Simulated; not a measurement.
# C6H4F2 (1,3-difluorobenzene) at CCSD(T)/6-31G(d) (spherical functions)

Aim: the vertical singlet–triplet gap of C6H4F2 (1,3-difluorobenzene) at CCSD(T)/6-31G* (spherical functions), from 2 runs. 

The results are computed with an electronic-structure code.

33 further runs of the same task are left out: 33 set aside as unsound or not needed. Runs told in other sessions of the task aren't counted.

## Step 1: The structure to begin with

C6H4F2: 12 atoms, total charge 0, spin state singlet. SMILES: `Fc1cccc(F)c1`. The coordinates come from a PBE0-D4/def2-TZVP relaxation.

Bond lengths: F1–C2 1.336 Å, C2–C3 1.382 Å, C3–C4 1.387 Å, C4–C5 1.387 Å, C5–C6 1.382 Å, C6–F7 1.336 Å, C2–C8 1.381 Å, C6–C8 1.381 Å, C3–H9 1.082 Å, C4–H10 1.083 Å, C5–H11 1.082 Å, C8–H12 1.082 Å. Some angles: F1–C2–C3 119.1°, F1–C2–C8 118.3°, C3–C2–C8 122.6°, C2–C3–C4 118.2°, C3–C4–C5 121.1°, C4–C5–C6 118.2°, C5–C6–F7 119.1°, C5–C6–C8 122.6°, F7–C6–C8 118.3°, C2–C8–C6 117.2°.

## Step 2: The energy at CCSD(T)/6-31G(d) (spherical functions)

Input file input.yaml:

```yaml
crystal:
  periodic: [false, false, false]
  atoms:
    - {symbol: F, position_ang: [0.619220, -1.614780, 2.055810]}
    - {symbol: C, position_ang: [0.322940, -0.807060, 1.033310]}
    - {symbol: C, position_ang: [1.302290, 0.029170, 0.533120]}
    - {symbol: C, position_ang: [0.976280, 0.860160, -0.528010]}
    - {symbol: C, position_ang: [-0.297180, 0.856390, -1.076710]}
    - {symbol: C, position_ang: [-1.238430, 0.000440, -0.538180]}
    - {symbol: F, position_ang: [-2.470910, -0.016650, -1.054340]}
    - {symbol: C, position_ang: [-0.958450, -0.844460, 0.518360]}
    - {symbol: H, position_ang: [2.291500, 0.021050, 0.971580]}
    - {symbol: H, position_ang: [1.729470, 1.523770, -0.935360]}
    - {symbol: H, position_ang: [-0.566230, 1.499010, -1.904650]}
    - {symbol: H, position_ang: [-1.710490, -1.507050, 0.925080]}
basis:
  gaussian: {orbitals: 6-31G_st_-spherical.json}
correlation: {method: ccsd_t, frozen_orbitals: {C: 1, F: 1, H: 0}}
accuracy: high
scf: {omitted_lower_state_checks: [cluster_reference, increment]}
```

The basis set 6-31G* is read from a file made from the Basis Set Exchange's data (not shown).

The run is started by

```
$ dft run input.yaml --threads 1 --pin off --max-ram 3480MiB --events-out events.jsonl --progress --plain --runs-dir runs
```

Output (excerpt; [...] marks lines left out):

```text
Warning: RAYON_NUM_THREADS=1 ignored (pool sized by the plan → 1); use --threads N
Functional definition: HF
  name "HF"
[...]
2915 factors; integrals over basis functions are off by at most 1.2e-8 eV
[...]
mean field -11657.42748227 eV, -428.4025582852 hartree, gradient 2.3e-8 eV, S^2 0.000000; 0 other end points of the search recorded, 0 dependent functions left out; unrestricted orbitals would lower it
8 core orbitals not correlated: weight in the atoms' cores, before any rotation towards them, 1.000 or more for the frozen orbitals, at most 0.000 for the correlated occupied ones
reference -11657.42748227 eV, -428.4025582852 hartree; 21, 21 occupied and 91, 91 virtual orbitals, 2915 factors
second order -29.33035316 eV of doubles, -0.00000000 eV of singles
cycle   1  -29.22299166 eV  change    1.1e-1 eV  update   1.3e-1
[...]
cycle  22  -30.19756370 eV  change    2.1e-9 eV  update  8.8e-10
perturbative correction -1.13919358 eV, -0.0418645920 hartree
Total energy: -11688.76423955 eV, -429.5541628744 hartree
Checks for a lower state left out: cluster_reference, increment
```

Wall time 3 min (1 thread of Arm Neoverse V2, shared host); peak memory 1.4 GiB.

## Step 3: The triplet

Input file molecule.yaml:

```yaml
crystal:
  periodic: [false, false, false]
  atoms:
    - {symbol: F, position_ang: [0.619220, -1.614780, 2.055810]}
    - {symbol: C, position_ang: [0.322940, -0.807060, 1.033310]}
    - {symbol: C, position_ang: [1.302290, 0.029170, 0.533120]}
    - {symbol: C, position_ang: [0.976280, 0.860160, -0.528010]}
    - {symbol: C, position_ang: [-0.297180, 0.856390, -1.076710]}
    - {symbol: C, position_ang: [-1.238430, 0.000440, -0.538180]}
    - {symbol: F, position_ang: [-2.470910, -0.016650, -1.054340]}
    - {symbol: C, position_ang: [-0.958450, -0.844460, 0.518360]}
    - {symbol: H, position_ang: [2.291500, 0.021050, 0.971580]}
    - {symbol: H, position_ang: [1.729470, 1.523770, -0.935360]}
    - {symbol: H, position_ang: [-0.566230, 1.499010, -1.904650]}
    - {symbol: H, position_ang: [-1.710490, -1.507050, 0.925080]}
basis:
  gaussian:
    orbitals: 6-31G_st_-spherical.json
magnetization:
  spin_polarized: true
  initial_magnetization: 2
correlation:
  method: ccsd_t
  frozen_orbitals: {C: 1, F: 1, H: 0}
accuracy: high
scf:
  omitted_lower_state_checks: [cluster_reference, increment]
```

The basis set 6-31G* is read from a file made from the Basis Set Exchange's data (not shown).

The run is started by

```
$ dft run molecule.yaml --threads 1 --pin off --max-ram 3480MiB --events-out events.jsonl --progress --plain --runs-dir runs
```

Output:

```text
Warning: RAYON_NUM_THREADS=1 ignored (pool sized by the plan → 1); use --threads N
[... 14 lines left out ...]
8 core orbitals not correlated: weight in the atoms' cores, before any rotation towards them, 1.000 or more for the frozen orbitals, at most 0.000 for the correlated occupied ones
[... 41 lines left out ...]
Total energy: -11684.12795777 eV, -429.3837826615 hartree
Checks for a lower state left out: cluster_reference, increment
```

Wall time 16 min (1 thread of Arm Neoverse V2, shared host); peak memory 2.9 GiB.

## Step 4: Outcome

Level: CCSD(T)/6-31G* (spherical functions), 8 core orbitals frozen.

| quantity | value |
| --- | --- |
| singlet: total energy | -429.55416 Eh |
| singlet: correlation energy (8 core orbitals frozen) | -1151.6 mEh |
| singlet: (T) correction | -41.86 mEh |
| singlet: T1 diagnostic | 0.012 |
| triplet: total energy | -429.38378 Eh |
| triplet: correlation energy (8 core orbitals frozen) | -1111.8 mEh |
| triplet: (T) correction | -37.73 mEh |
| triplet: ⟨S²⟩ of the reference determinant | 2.334 |
| triplet: T1 diagnostic | 0.028 |
| vertical energy of the triplet above the singlet | 4.636 eV |

At this shape the triplet lies 4.64 eV (107 kcal/mol) above the singlet. The restricted solution (singlet) is unstable to spin breaking: an unrestricted one lies lower. The triples (singlet) make up 3.6 % of the correlation energy. ⟨S²⟩ (triplet) is 2.33 where a pure triplet has 2.00: the reference is spin-contaminated. The triples (triplet) make up 3.4 % of the correlation energy.
